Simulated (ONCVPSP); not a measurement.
**How the qcut of the d channel shapes an ONCV potential for Fr**

One potential is built and tested. Then the qcut of the d channel is changed, to learn what it costs or gains.

Program: ONCVPSP 4.0.1. Reference atom: LDA (Perdew-Zunger), scalar-relativistic, spherical and spin-unpolarised. All values are calculated.

2 further runs of the same task are left out: 2 that didn't finish.

### 1 The atom and the settings

Typed settings, in words:

```json
{"element": "francium (Fr, Z = 87)", "type": "optimised norm-conserving Vanderbilt (ONCV)", "frozen core": "[Xe] 4f14 5d10", "valence charge": "9", "reference configuration": "6s2 6p6 6d0.5 7s0.5", "partial waves": "6s+7s: rc 3.25 bohr, ncon 4, nbas 9, qcut 4.6 1/bohr, 2 projectors; 6p: rc 3.75 bohr, ncon 4, nbas 7, qcut 3.3 1/bohr, 2 projectors, debl 0.9 Ha; 6d: rc 4.00 bohr, ncon 4, nbas 7, qcut 2.8 1/bohr, 3 projectors, debl 2.1 Ha", "local potential": "polynomial inside 2.80 bohr (lpopt 5, dvloc0 2 Ha)", "core correction": "Teter function, fcfact 5, rcfact 1.35"}
```

### 2 The first potential

Input file Fr.dat:

```
# ATOM AND REFERENCE CONFIGURATION
# atsym  z   nc   nv     iexc    psfile
  Fr 87.00   13    4        3      upf
#
#   n    l    f
    1    0    2.00
    2    0    2.00
    2    1    6.00
    3    0    2.00
    3    1    6.00
    3    2   10.00
    4    0    2.00
    4    1    6.00
    4    2   10.00
    4    3   14.00
    5    0    2.00
    5    1    6.00
    5    2   10.00
    6    0    2.00
    6    1    6.00
    6    2    0.50
    7    0    0.50
#
# PSEUDOPOTENTIAL AND OPTIMIZATION
# lmax
    2
#
#   l,   rc,      ep,       ncon, nbas, qcut
    0    3.25    0.00    4    9    4.60
    1    3.75    0.00    4    7    3.30
    2    4.00    0.00    4    7    2.80
#
# LOCAL POTENTIAL
# lloc, lpopt,  rc(5),   dvloc0
    4    5    2.80    2.00
#
# VANDERBILT-KLEINMAN-BYLANDER PROJECTORs
# l, nproj, debl
    0    2    1.90
    1    2    0.90
    2    3    2.10
#
# MODEL CORE CHARGE
# icmod, fcfact, rcfact
    3    5.00    1.35
#
# LOG DERIVATIVE ANALYSIS
# epsh1, epsh2, depsh
   -3.00    5.00    0.02
#
# OUTPUT GRID
# rlmax, drl
    6.00    0.01
#
# TEST CONFIGURATIONS
# ncnf
    4
# nvcnf
#   n    l    f
    4
    6    0    2.00
    6    1    6.00
    6    2    0.00
    7    0    1.00
#
    4
    6    0    2.00
    6    1    6.00
    6    2    0.00
    7    0    0.00
#
    4
    6    0    2.00
    6    1    6.00
    6    2    0.00
    7    0    0.50
#
    4
    6    0    1.00
    6    1    6.00
    6    2    0.00
    7    0    1.00
#
```

The run is started by

```sh
$ oncvpsp.x < Fr.dat > Fr.out
```

Output in Fr.out (without the consistency checks and plot data):

```text
ONCVPSP  (Optimized Norm-Conservinng Vanderbilt PSeudopotential)
scalar-relativistic version 4.0.1

#   n    l    f        energy (Ha)
    1    0    2.00    -3.7243038E+03
    2    0    2.00    -6.8136942E+02
    2    1    6.00    -5.7593628E+02
    3    0    2.00    -1.6806854E+02
    3    1    6.00    -1.3837199E+02
    3    2   10.00    -1.1040244E+02
    4    0    2.00    -4.0639079E+01
    4    1    6.00    -3.0921631E+01
    4    2   10.00    -2.0412408E+01
    4    3   14.00    -8.9959296E+00
    5    0    2.00    -8.1662517E+00
    5    1    6.00    -5.2864472E+00
    5    2   10.00    -2.1307918E+00
    6    0    2.00    -1.0645047E+00
    6    1    6.00    -4.6337332E-01
    6    2    0.50    -1.8724483E-02
    7    0    0.50    -9.1922821E-02

Reference configufation results
  iterations    24
  all-electron total energy (Ha)   -2.42460691D+04

Begin loop to  construct optimized pseudo wave functions
and semi-local pseudopoentials for all angular momenta

Calculating optimized projector #   1

 for l=   0

    Fraction of norm inside rc  0.983532
    Optimizing pswf for qcut=   4.60 a_B^-1,  ecut=  10.60 Ha
    Residual kinetic energy error=  7.02D-09 Ha

    Energy error per electron        Cutoff
         Ha          eV             Ha
         0.01000     0.27211        1.99
         0.00100     0.02721        5.23
         0.00010     0.00272        6.76
         0.00001     0.00027        8.04

Calculating optimized projector #   2

 for l=   0

    Fraction of norm inside rc  0.104817
    Optimizing pswf for qcut=   4.60 a_B^-1,  ecut=  10.60 Ha
    Residual kinetic energy error=  2.25D-08 Ha

    Energy error per electron        Cutoff
         Ha          eV             Ha
         0.01000     0.27211        1.35
         0.00100     0.02721        4.70
         0.00010     0.00272        6.58
         0.00001     0.00027        8.06

   Wellstate for l =  1  n =  8
     eigenvalue =   0.4366
     asymptotic potential =   0.9366
     half-point radius =  8.1811

Calculating optimized projector #   1

 for l=   1

    Fraction of norm inside rc  0.951378
    Optimizing pswf for qcut=   3.30 a_B^-1,  ecut=   5.45 Ha
    Residual kinetic energy error=  5.80D-07 Ha

    Energy error per electron        Cutoff
         Ha          eV             Ha
         0.01000     0.27211        2.40
         0.00100     0.02721        3.33
         0.00010     0.00272        4.08
         0.00001     0.00027        4.88

Calculating optimized projector #   2

 for l=   1

    Fraction of norm inside rc  0.219900
    Optimizing pswf for qcut=   3.30 a_B^-1,  ecut=   5.45 Ha
    Residual kinetic energy error=  5.77D-06 Ha

    Energy error per electron        Cutoff
         Ha          eV             Ha
         0.01000     0.27211        2.23
         0.00100     0.02721        3.15
         0.00010     0.00272        3.76
         0.00001     0.00027        4.42

   Wellstate for l =  2  n = 10
     eigenvalue =   2.0813
     asymptotic potential =   2.5813
     half-point radius =  7.5343

   Wellstate for l =  2  n = 11
     eigenvalue =   4.1813
     asymptotic potential =   4.6813
     half-point radius =  6.2907

Calculating optimized projector #   1

 for l=   2

    Fraction of norm inside rc  0.233473
    Optimizing pswf for qcut=   2.80 a_B^-1,  ecut=   3.93 Ha
    Residual kinetic energy error=  5.56D-06 Ha

    Energy error per electron        Cutoff
         Ha          eV             Ha
         0.01000     0.27211        1.29
         0.00100     0.02721        2.23
         0.00010     0.00272        3.06
         0.00001     0.00027        3.99

Calculating optimized projector #   2

 for l=   2

    Fraction of norm inside rc  0.183946
    Optimizing pswf for qcut=   2.80 a_B^-1,  ecut=   3.93 Ha
    Residual kinetic energy error=  6.41D-04 Ha

    Energy error per electron        Cutoff
         Ha          eV             Ha
         0.01000     0.27211        3.50
         0.00100     0.02721        4.01
         0.00010     0.00272        6.30
         0.00001     0.00027       10.85

Calculating optimized projector #   3

 for l=   2

    Fraction of norm inside rc  0.203835
    Optimizing pswf for qcut=   2.80 a_B^-1,  ecut=   3.93 Ha
    Residual kinetic energy error=  1.05D+00 Ha

    Energy error per electron        Cutoff
         Ha          eV             Ha
         0.01000     0.27211        6.37
         0.00100     0.02721        8.23
         0.00010     0.00272       18.21
         0.00001     0.00027       20.98

Construct Vanderbilt / Kleinmman-Bylander projectors

B matrix Hermiticity error, ll=   0
   1   2    5.5323E-05

  Orthonormal projector coefficients  4.1555E+01 -1.0690E+00

B matrix Hermiticity error, ll=   1
   1   2   -5.1583E-05

  Orthonormal projector coefficients -9.1020E-01  3.5539E-01

B matrix Hermiticity error, ll=   2
   1   2   -2.4838E-05
   1   3    9.2601E-05
   2   3    9.1425E-05

  Orthonormal projector coefficients  5.6077E-01 -4.4049E-01  1.6378E-01

Model core correction analysis
  based on d2Exc/dn_idn_j

d2excae - all-electron derivatives

   -1.984422D-02   -1.589430D-02   -1.697805D-03   -1.467860D-03
   -1.589460D-02   -1.761568D-02   -4.241697D-03   -4.168962D-03
   -1.697768D-03   -4.241093D-03   -2.150700D-02   -2.218005D-02
   -1.467589D-03   -4.165575D-03   -2.216725D-02   -2.958971D-02

d2excps - pseudofunction derivatives with no core correction

   -3.567060D-02   -2.275459D-02   -2.017095D-03   -2.609000D-03
   -2.275602D-02   -2.136862D-02   -4.491676D-03   -4.621749D-03
   -2.017135D-03   -4.491119D-03   -2.154604D-02   -2.220374D-02
   -2.609228D-03   -4.618443D-03   -2.219094D-02   -2.968109D-02

rms 2nd derivative error    4.756952E-03

rmatch, rhocmatch    1.5369    1.6994

Teter function model core charge with specified parameters

d2excps - pseudofunction derivatives with core correction

   -2.097641D-02   -1.595620D-02   -1.758679D-03   -1.666881D-03
   -1.595585D-02   -1.719847D-02   -4.265522D-03   -4.252897D-03
   -1.758622D-03   -4.264907D-03   -2.152326D-02   -2.218969D-02
   -1.666618D-03   -4.249539D-03   -2.217691D-02   -2.960834D-02

rms 2nd derivative error    3.128665E-04

Pseudoatom total energy  -19.898186

Diagnostic tests using Vanderbilt-Kleinman-Bylander pseudopotentials
  1 or more projectors used as specified by nproj input data

   l    rcore       rmatch      e in        delta e   norm test  slope test

   0   3.2657132   3.3648674  -1.0645047   0.0000009   1.0000687   1.0000618
   0   3.2657132   3.3648674  -0.0919228   0.0000002   1.0000117   1.0000094

   1   3.7698979   3.8843601  -0.4633733   0.0000003   1.0000566   1.0000563
   1   3.7698979   3.8843601   0.4366267   0.0000024   1.0000533   1.0000533

   2   4.0022977   4.1238161  -0.0187245   0.0000002   1.0000020   0.9998713
   2   4.0022977   4.1238161   2.0812755   0.0000023   1.0001034   1.0001034
   2   4.0022977   4.1238161   4.1812755   0.0000058   1.0000788   1.0000788

 Testing for bound ghosts
   n   l    E NL Schr. Eq   E Basis Diag.   E Cutoff

   1   0       -1.064504       -1.064503     33.00
   2   0       -0.091923       -0.083876     33.00

   2   1       -0.463373       -0.463367     15.79

   3   2       -0.018724       -0.012220     21.42

 Testing for highly-localized positive-energy ghosts
       l    <radius>/rc     E Basis Diag.   E Cutoff

       0        0.236406       46.453684     33.00  WARNING - GHOST(+)

Test configuration 0

   n   l     f        eae           eps        diff
   1   0  2.0000-3724.30384229
   2   0  2.0000 -681.36942373
   2   1  6.0000 -575.93628005
   3   0  2.0000 -168.06854427
   3   1  6.0000 -138.37199454
   3   2 10.0000 -110.40244428
   4   0  2.0000  -40.63907883
   4   1  6.0000  -30.92163081
   4   2 10.0000  -20.41240797
   4   3 14.0000   -8.99592957
   5   0  2.0000   -8.16625169
   5   1  6.0000   -5.28644721
   5   2 10.0000   -2.13079183
   6   0  2.0000   -1.06450468   -1.06450376    9.12D-07
   6   1  6.0000   -0.46337332   -0.46337304    2.80D-07
   6   2  0.5000   -0.01872448   -0.01872430    1.85D-07
   7   0  0.5000   -0.09192282   -0.09192262    2.01D-07

    Total energies and differences
      AE_ref= -2.42460691D+04  AE_tst= -2.42460691D+04  dif=  0.00D+00
      PS_ref= -1.98981855D+01  PS_tst= -1.98981855D+01  dif= -2.71D-12
      PSP excitation error=  2.71D-12

Test configuration 1

   n   l     f        eae           eps        diff
   1   0  2.0000-3724.29280791
   2   0  2.0000 -681.35866943
   2   1  6.0000 -575.92552189
   3   0  2.0000 -168.05777658
   3   1  6.0000 -138.36122709
   3   2 10.0000 -110.39169517
   4   0  2.0000  -40.62831696
   4   1  6.0000  -30.91087407
   4   2 10.0000  -20.40166094
   4   3 14.0000   -8.98518474
   5   0  2.0000   -8.15561734
   5   1  6.0000   -5.27585684
   5   2 10.0000   -2.12034186
   6   0  2.0000   -1.05453471   -1.05403624    4.98D-04
   6   1  6.0000   -0.45352822   -0.45347122    5.70D-05
   7   0  1.0000   -0.08585920   -0.08584622    1.30D-05

    Total energies and differences
      AE_ref= -2.42460691D+04  AE_tst= -2.42461059D+04  dif= -3.68D-02
      PS_ref= -1.98981855D+01  PS_tst= -1.99349975D+01  dif= -3.68D-02
      PSP excitation error=  1.91D-05

Test configuration 2

   n   l     f        eae           eps        diff
   1   0  2.0000-3724.49074712
   2   0  2.0000 -681.55657537
   2   1  6.0000 -576.12340655
   3   0  2.0000 -168.25571046
   3   1  6.0000 -138.55915650
   3   2 10.0000 -110.58962634
   4   0  2.0000  -40.82622178
   4   1  6.0000  -31.10876881
   4   2 10.0000  -20.59954746
   4   3 14.0000   -9.18306759
   5   0  2.0000   -8.35331579
   5   1  6.0000   -5.47347231
   5   2 10.0000   -2.31778238
   6   0  2.0000   -1.25123313   -1.25091332    3.20D-04
   6   1  6.0000   -0.64718934   -0.64701077    1.79D-04

    Total energies and differences
      AE_ref= -2.42460691D+04  AE_tst= -2.42459518D+04  dif=  1.17D-01
      PS_ref= -1.98981855D+01  PS_tst= -1.97808940D+01  dif=  1.17D-01
      PSP excitation error=  1.85D-05

Test configuration 3

   n   l     f        eae           eps        diff
   1   0  2.0000-3724.38613234
   2   0  2.0000 -681.45198205
   2   1  6.0000 -576.01882636
   3   0  2.0000 -168.15110049
   3   1  6.0000 -138.45454931
   3   2 10.0000 -110.48501799
   4   0  2.0000  -40.72163063
   4   1  6.0000  -31.00418402
   4   2 10.0000  -20.49496786
   4   3 14.0000   -9.07849033
   5   0  2.0000   -8.24885473
   5   1  6.0000   -5.36906317
   5   2 10.0000   -2.21348205
   6   0  2.0000   -1.14740247   -1.14697032    4.32D-04
   6   1  6.0000   -0.54526361   -0.54515638    1.07D-04
   7   0  0.5000   -0.15414696   -0.15413504    1.19D-05

    Total energies and differences
      AE_ref= -2.42460691D+04  AE_tst= -2.42460461D+04  dif=  2.30D-02
      PS_ref= -1.98981855D+01  PS_tst= -1.98751926D+01  dif=  2.30D-02
      PSP excitation error=  2.33D-05

Test configuration 4

psatom: WARNING lschvkbb convergence error n,l,iter=   3   2   4
ea(ii),et,emin,emax -2.057516E-02 -2.263267E-02 -2.263267E-02 -2.263267E-02
run_config: WARNING for fully non-local PS atom, stg. 1
 WARNING no output for configuration 5
```

Wall time 5.7 s (1 thread, shared host).

All-electron and pseudo partial waves u(r) = r·R(r), from the program's wave files:

| r (bohr) | 6d AE | 6d PS |
| --- | --- | --- |
| 0.200 | 0.0320 | 0.0005 |
| 0.400 | 0.0387 | 0.0036 |
| 0.600 | -0.0831 | 0.0117 |
| 0.800 | -0.1264 | 0.0262 |
| 1.000 | -0.0957 | 0.0477 |
| 1.200 | -0.0312 | 0.0756 |
| 1.400 | 0.0409 | 0.1088 |
| 1.600 | 0.1083 | 0.1455 |
| 1.800 | 0.1664 | 0.1834 |
| 2.000 | 0.2143 | 0.2202 |
| 2.200 | 0.2530 | 0.2539 |
| 2.400 | 0.2835 | 0.2832 |
| 2.600 | 0.3073 | 0.3072 |
| 2.800 | 0.3256 | 0.3259 |
| 3.000 | 0.3394 | 0.3398 |
| 3.200 | 0.3496 | 0.3499 |
| 3.400 | 0.3569 | 0.3570 |
| 3.600 | 0.3618 | 0.3619 |
| 3.800 | 0.3649 | 0.3649 |
| 4.000 | 0.3666 | 0.3666 |
| 4.200 | 0.3671 | 0.3671 |
| 4.400 | 0.3666 | 0.3666 |
| 4.600 | 0.3654 | 0.3654 |
| 4.800 | 0.3635 | 0.3635 |
| 5.000 | 0.3611 | 0.3611 |
| 5.200 | 0.3583 | 0.3583 |

Densities times 4π (e/bohr³); a dash where the program caps the true core:

```csv
r (bohr),pseudo valence,true core,model core
0.200,1.024,–,8.251
0.600,1.461,–,6.509
1.000,1.85,–,4.005
1.400,1.78,3.322,1.873
1.800,1.316,0.4678,0.6321
2.200,0.784,0.06704,0.1387
2.600,0.4022,0.009892,0.0151
3.000,0.1912,0.001497,0.0001785
3.400,0.09037,0.0002315,0.000174
3.800,0.04497,3.648e-05,5.704e-05
4.200,0.02442,5.858e-06,5.359e-07
4.600,0.01466,9.733e-07,7.82e-06
5.000,0.009626,1.794e-07,9.383e-07
```

### 3 Transferability, from the output's test configurations

1 test gave no usable energy difference (6s1 6p6 6d0 7s1).

The tests as a table, with energies relative to 6s2 6p6 6d0.5 7s0.5.

| valence configuration | charge | ΔE all-electron (eV) | error AE − PS (meV) |
| --- | --- | --- | --- |
| 6s2 6p6 6d0 7s1 | 0 | -1.001 | +0.5 |
| 6s2 6p6 6d0 7s0 | +1 | 3.192 | +0.5 |
| 6s2 6p6 6d0 7s0.5 | +0.5 | 0.626 | +0.6 |

### 4 Scattering by logarithmic derivatives

Taken from the files of the generation run. The phase is arctan(r·R′/R) of the radial function R, unwrapped, with energies in Ha. A pole is an energy at which the radial function vanishes at the test radius. The pseudo phase is shifted by a multiple of π to meet the all-electron one at the reference energy. Levels narrower than the energy grid can be missing from the poles. Where the grid stepped over a known ghost or core level, its pole and its step of π were put in at the level's energy. The last column is the largest difference on the grid between −0.5 and +0.5 Ha.

```tsv
channel	radius (bohr)	reference (Ha)	poles AE	poles PS	window around the reference with phases within 0.05 rad (Ha)	largest difference near zero (rad)
s	3.31	-0.09	-1.01, 1.34, 4.82	-1.01, 1.36	below 2.4	0.001
p	3.82	-0.46	-0.39, 1.28, 3.89	-0.39, 1.27, 3.55	below 2.0	0.001
d	4.05	-0.02	-2.13, 0.30, 1.86, 4.28	0.30, 1.86, 4.28	above -2.1	0.000
```

Phases (rad) along the scan:

```csv
E (Ha),s AE,s PS,p AE,p PS
-2.98,1.416,1.416,1.445,1.445
-2.54,1.397,1.397,1.432,1.432
-2.10,1.368,1.368,1.414,1.414
-1.66,1.315,1.315,1.387,1.387
-1.22,1.004,1.004,1.337,1.337
-0.78,-1.805,-1.805,1.177,1.177
-0.34,-2.099,-2.099,-1.663,-1.663
0.10,-3.529,-3.529,-2.274,-2.275
0.54,-4.450,-4.450,-4.333,-4.333
0.98,-4.635,-4.634,-4.633,-4.634
1.42,-4.726,-4.723,-4.743,-4.747
1.86,-4.809,-4.801,-4.866,-4.892
2.30,-4.955,-4.921,-5.618,-6.639
2.74,-5.895,-5.417,-7.614,-7.700
3.18,-7.536,-7.371,-7.768,-7.806
3.62,-7.721,-7.672,-7.828,-7.862
4.06,-7.789,-7.759,-7.870,-7.918
4.50,-7.830,-7.804,-7.917,-8.041
4.94,-7.862,-7.835,-8.008,-10.096
```

### 5 Convergence and ghost test

From the same output: the cutoffs (Ha) at which the residual kinetic energy of the hardest occupied pseudo-wave falls to 1 and 0.1 mHa per electron are 5.2 Ha and 6.8 Ha.

The program's own ghost test: no bound ghost flagged; GHOST(+) flagged for s at 1264.1 eV.

Cutoff (Ha) at which the first wave of each channel reaches a given error (Ha per electron):

| error | s | p | d |
| --- | --- | --- | --- |
| 1.0e-02 | 2.0 | 2.4 | 1.3 |
| 3.2e-03 | 4.3 | 2.9 | 1.8 |
| 1.0e-03 | 5.2 | 3.3 | 2.2 |
| 3.2e-04 | 6.1 | 3.7 | 2.6 |
| 1.0e-04 | 6.8 | 4.1 | 3.1 |
| 3.2e-05 | 7.4 | 4.5 | 3.5 |
| 1.0e-05 | 8.0 | 4.9 | 4.0 |

(Continued in part 2 of 3.)
